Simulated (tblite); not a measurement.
# C6H11GeNSi: the cost of one run

Computed with tblite 0.8.0 and PySCF 2.14.0, with density-fitted response routines of our own, on a single molecule in the gas phase. Atoms are numbered from 0 throughout.

## 1. The starting structure

20 atoms, charge 0, multiplicity 1; geometry from: force field or distance geometry start.

Bonds of the start (Å): Ge0–C1 1.94, C1–Si2 1.87, Si2–C3 1.87, C3–C4 1.39, C4–C5 1.40, C5–N6 1.36, N6–C7 1.36, C7–C8 1.40, C8–C3 1.39, Ge0–H9 1.55, Ge0–H10 1.56, Ge0–H11 1.54, C1–H12 1.10, C1–H13 1.12, Si2–H14 1.47, Si2–H15 1.47, C4–H16 1.08, C5–H17 1.08, C7–H18 1.09, C8–H19 1.08.

## 2. Geometry optimisation with GFN2-xTB

Job settings and geometry (Å):

```
{"job": {"kind": "relax", "xc": "GFN2-xTB", "basis": "xTB"}, "charge": 0, "multiplicity": 1}
Ge     2.589900     0.490100    -0.630100
C      1.938300    -1.257200    -0.093000
Si     0.605900    -1.077400     1.200700
C     -0.836000    -0.158600     0.455400
C     -1.017300     1.194200     0.736300
C     -2.090200     1.871000     0.132700
N     -2.932600     1.212600    -0.700100
C     -2.765000    -0.107000    -0.971000
C     -1.709500    -0.827400    -0.401600
H      3.090100     1.262500     0.618300
H      1.416600     1.281300    -1.285800
H      3.729900     0.322400    -1.650100
H      1.536100    -1.798700    -0.955800
H      2.788500    -1.840600     0.348100
H      1.115900    -0.324700     2.357500
H      0.152100    -2.405200     1.645800
H     -0.337000     1.733000     1.386400
H     -2.240100     2.918500     0.333500
H     -3.461500    -0.605600    -1.638300
H     -1.579200    -1.872500    -0.627900
```

Command:

```
> OMP_NUM_THREADS=1 python probes_run.py task.json out
```

One launch serves the whole session: the jobs run in the order shown.

**Question.** How long does this first job take on 1 thread of Arm Neoverse V1, shared host?

About 1.1 s.
